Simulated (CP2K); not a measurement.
**C2H7FO2Si (SMILES OC(O)(F)C[SiH3]) at MNDO**

Aim: the energy difference between two shapes of C2H7FO2Si at MNDO, from 2 runs. 

The calculation is run with CP2K 2026.2.

3 further runs of the same task are left out: 2 that didn't finish, 1 set aside as unsound or not needed.

### Step 1. Starting point

The species is C2H7FO2Si (13 atoms), meant as a singlet with charge 0. SMILES: `OC(O)(F)C[SiH3]`. The shape comes from a force field and isn't a relaxed structure. This is one conformer, not always the lowest.

Bond lengths: O1–C2 1.398 Å, C2–O3 1.377 Å, C2–F4 1.275 Å, C2–C5 1.495 Å, C5–Si6 1.857 Å, O1–H7 0.974 Å, O3–H8 0.923 Å, C5–H9 1.097 Å, C5–H10 1.112 Å, Si6–H11 1.493 Å, Si6–H12 1.507 Å, Si6–H13 1.486 Å. Some angles: O1–C2–O3 106.6°, O1–C2–F4 106.0°, O1–C2–C5 110.8°, O3–C2–F4 105.2°, O3–C2–C5 113.9°, F4–C2–C5 113.8°, C2–C5–Si6 115.7°, C2–O1–H7 103.0°, C2–O3–H8 106.8°, C2–C5–H9 112.5°.

### Step 2. Energy and forces at MNDO

job.inp

```
&GLOBAL
  PROJECT job
  RUN_TYPE ENERGY_FORCE
  PRINT_LEVEL MEDIUM
&END

&FORCE_EVAL
  METHOD QS
  &DFT
    # Quickstep
    &QS
      METHOD MNDO
      EPS_DEFAULT 1.0E-10
      &SE
        &COULOMB
          CUTOFF [angstrom] 50
          RC_RANGE [angstrom] 0
        &END
        &EXCHANGE
          CUTOFF [angstrom] 50
          RC_RANGE [angstrom] 0
        &END
      &END
    &END
    &POISSON
      PERIODIC NONE
      POISSON_SOLVER ANALYTIC
    &END
    &SCF
      SCF_GUESS ATOMIC
      EPS_SCF 1.0E-07
      MAX_SCF 100
      ADDED_MOS 4
      &DIAGONALIZATION
        ALGORITHM STANDARD
      &END
      &MIXING
        METHOD DIRECT_P_MIXING
        ALPHA 0.4
      &END
    &END
    # extra output
    &PRINT
      &MOMENTS
        PERIODIC F
        REFERENCE COM
        MAX_MOMENT 1
      &END
      &MO ON
        ENERGIES T
        OCCUPATION_NUMBERS T
        NDIGITS 6
        &EACH
          QS_SCF 0
        &END
        ADD_LAST NUMERIC
      &END
      &HIRSHFELD OFF
      &END
    &END
  &END
  &SUBSYS
    # box in angstrom
    &CELL
      ABC 15.4 15.8 17.5
      PERIODIC NONE
    &END
    &COORD
      O      0.931700     0.321300    -2.044100
      C      0.325200    -0.239800    -0.916900
      O      1.059000    -1.357900    -0.589500
      F     -0.802800    -0.684200    -1.310600
      C      0.226600     0.764100     0.186600
      Si    -0.713300     0.217600     1.691700
      H      0.344400     0.043600    -2.769800
      H      0.668200    -2.071000    -1.025600
      H     -0.254300     1.696000    -0.135600
      H      1.235300     1.074100     0.536400
      H     -2.128500    -0.123700     1.361000
      H     -0.072900    -0.984800     2.335600
      H     -0.798100     1.309900     2.695600
    &END
    &TOPOLOGY
      &CENTER_COORDINATES
      &END
    &END
  &END
  # extra output
  &PRINT
    &FORCES ON
    &END
  &END
&END
```

Run with:

```console
$ OMP_NUM_THREADS=1 cp2k.psmp -i job.inp -o job.out
```

The program printed (excerpt; [...] marks lines left out):

```text
CP2K| version string:                                       CP2K version 2026.2
[...]
 GLOBAL| Method name                                                        CP2K
[...]
 GLOBAL| Run type                                                   ENERGY_FORCE
[...]
                             - Atoms:                                         13
[...]
                             - Spherical basis functions:                     31
[...]
 Number of electrons:                                                         38
[...]
     1 P_Mix/Diag. 0.40E+00    0.0     0.81094553       -48.3581970000 -4.84E+01
[...]
    21 DIIS/Diag.  0.51E-07    0.0     0.00000007       -57.5694770743 -2.84E-14
  *** SCF run converged in    21 steps ***
  Core-core repulsion energy [eV]:                           3682.98492504111209
  Core Hamiltonian energy [eV]:                             -2548.37615740713727
  Two-electron integral energy [eV]:                        -5402.30781344869320
  Electronic energy [eV]:                                   -5249.53006413148432
  Total energy [eV]:                                        -1566.54513909037178
  Atomic reference energy [eV]:                              1560.92666374300507
  Heat of formation [kcal/mol]:                              -129.56512975571280
[...]
 SE_DIPOLE| Moment [Debye]          1.14475568      -0.01348549       0.20667840
 SE_DIPOLE| Derivative [a.u.]       0.00000000       0.00000000       0.00000000
 ENERGY| Total FORCE_EVAL ( QS ) energy [hartree]            -57.569477074313880
 FORCES| Atomic forces [hartree/bohr]
 FORCES|   Atom     x               y               z               |f|
 FORCES|      1 -1.23249461E-02  1.20293228E-03 -4.49306620E-02   4.66059624E-02
 FORCES|      2  1.03352134E-01  5.42378071E-02  2.16020803E-02   1.18701530E-01
 FORCES|      3  3.75150693E-02 -1.61451762E-02  3.03382800E-02   5.08768943E-02
 FORCES|      4 -1.68401165E-01 -4.93965664E-02 -4.37236671E-02   1.80861086E-01
 FORCES|      5 -4.60937511E-03  2.18731889E-02  6.99266684E-02   7.34126807E-02
 FORCES|      6 -1.73389212E-02 -1.22518720E-02  3.20891735E-02   3.84767672E-02
 FORCES|      7  3.30658012E-02  2.09150963E-02 -1.06245355E-02   4.05421906E-02
 FORCES|      8  7.09647206E-03 -4.59979167E-02 -8.78264013E-03   4.73635200E-02
 FORCES|      9 -4.79177214E-03  8.80499490E-03 -7.70879539E-03   1.26457322E-02
 FORCES|     10  2.00520800E-03 -5.88741544E-04 -7.26308228E-04   2.21246455E-03
 FORCES|     11  3.70620991E-02  8.57651271E-03  6.91387075E-03   3.86646786E-02
 FORCES|     12 -1.76332077E-02  3.45914326E-02 -1.81325769E-02   4.28519261E-02
 FORCES|     13  5.00260345E-03 -2.58216920E-02 -2.62408878E-02   3.71533311E-02
[...]
```

Wall time 0.95 s (1 thread of Intel Xeon 6975P-C (Granite Rapids), shared host); peak memory 0.18 GiB.

### Step 3. The distorted shape at the same level

qs.inp

```
&global
  project qs
  run_type ENERGY_FORCE
  print_level MEDIUM
&end global
&force_eval
  method QUICKSTEP
  &dft
    charge 0
    multiplicity 1
    &qs
      method MNDO
      eps_default 1.0E-10
      &se
        &coulomb
          cutoff [angstrom] 50
          rc_range [angstrom] 0
        &end coulomb
        &exchange
          cutoff [angstrom] 50
          rc_range [angstrom] 0
        &end exchange
      &end se
    &end qs
    &poisson
      periodic NONE
      poisson_solver ANALYTIC
    &end poisson
    &scf
      scf_guess ATOMIC
      eps_scf 1.0E-07
      max_scf 100
      added_mos 4
      &diagonalization
        algorithm STANDARD
      &end diagonalization
      &mixing
        method DIRECT_P_MIXING
        alpha 0.4
      &end mixing
    &end scf
    &print
      &moments
        periodic F
        reference COM
        max_moment 1
      &end moments
      &mo ON
        energies T
        occupation_numbers T
        ndigits 6
        &each
          qs_scf 0
        &end each
        add_last NUMERIC
      &end mo
      &hirshfeld OFF
      &end hirshfeld
    &end print
  &end dft
  &subsys
    &cell
      abc [angstrom] 15.4 15.8 17.4
      periodic NONE
    &end cell
    &coord
      O      0.921335     0.341599    -2.018316
      C      0.344385    -0.268497    -0.864852
      O      1.045616    -1.384134    -0.541178
      F     -0.760264    -0.670873    -1.325356
      C      0.205811     0.797993     0.135453
      Si    -0.723168     0.209359     1.723556
      H      0.297867     0.056725    -2.795804
      H      0.759915    -2.127365    -1.066683
      H     -0.328078     1.713408    -0.133961
      H      1.253260     1.093726     0.570254
      H     -2.157349    -0.215648     1.401106
      H     -0.152354    -0.961586     2.376364
      H     -0.875121     1.303516     2.643827
    &end coord
    &topology
      &center_coordinates
      &end center_coordinates
    &end topology
  &end subsys
  &print
    &forces ON
    &end forces
  &end print
&end force_eval
```

Run with:

```console
$ OMP_NUM_THREADS=1 cp2k.psmp qs.inp > qs.out
```

The program printed (excerpt; [...] marks lines left out):

```text
CP2K| version string:                                       CP2K version 2026.2
[...]
 GLOBAL| Method name                                                        CP2K
[...]
 GLOBAL| Run type                                                   ENERGY_FORCE
[...]
                             - Atoms:                                         13
[...]
                             - Spherical basis functions:                     31
[...]
 Number of electrons:                                                         38
[...]
     1 P_Mix/Diag. 0.40E+00    0.0     0.80305955       -48.4399563897 -4.84E+01
[...]
    21 DIIS/Diag.  0.52E-07    0.0     0.00000007       -57.5470254916 -1.28E-13
  *** SCF run converged in    21 steps ***
  Core-core repulsion energy [eV]:                           3674.81471776350008
  Core Hamiltonian energy [eV]:                             -2547.83742560522660
  Two-electron integral energy [eV]:                        -5385.82298522597466
  Electronic energy [eV]:                                   -5240.74891821821348
  Total energy [eV]:                                        -1565.93420045471407
  Atomic reference energy [eV]:                              1560.92666374300507
  Heat of formation [kcal/mol]:                              -115.47654900954042
[...]
 SE_DIPOLE| Moment [Debye]          0.77227944       0.25589895      -0.16477355
 SE_DIPOLE| Derivative [a.u.]       0.00000000       0.00000000       0.00000000
 ENERGY| Total FORCE_EVAL ( QS ) energy [hartree]            -57.547025491590944
[...]
```

Wall time 0.99 s (1 thread of Intel Xeon 6975P-C (Granite Rapids), shared host); peak memory 0.18 GiB.

### Step 4. What came out

At MNDO:

| quantity | value |
| --- | --- |
| first shape: total energy | -57.56948 Eh |
| first shape: dipole moment | 1.16 D |
| first shape: HOMO energy | -11.59 eV |
| first shape: LUMO energy | 1.77 eV |
| first shape: HOMO–LUMO gap | 13.36 eV |
| first shape: heat of formation at this unrelaxed shape | -129.6 kcal/mol |
| first shape: largest force on an atom | 9.300 eV/Å |
| distorted shape: total energy | -57.54703 Eh |
| distorted shape: dipole moment | 0.83 D |
| distorted shape: HOMO energy | -11.18 eV |
| distorted shape: LUMO energy | 1.61 eV |
| distorted shape: HOMO–LUMO gap | 12.79 eV |
| distorted shape: heat of formation at this unrelaxed shape | -115.5 kcal/mol |
| distorted shape: largest force on an atom | 11.199 eV/Å |
| energy change with the atoms displaced | 0.611 eV |

With the atoms displaced the energy rises by 0.61 eV (58.9 kJ/mol). The first shape isn't relaxed at this level, so the change isn't measured from a minimum. 
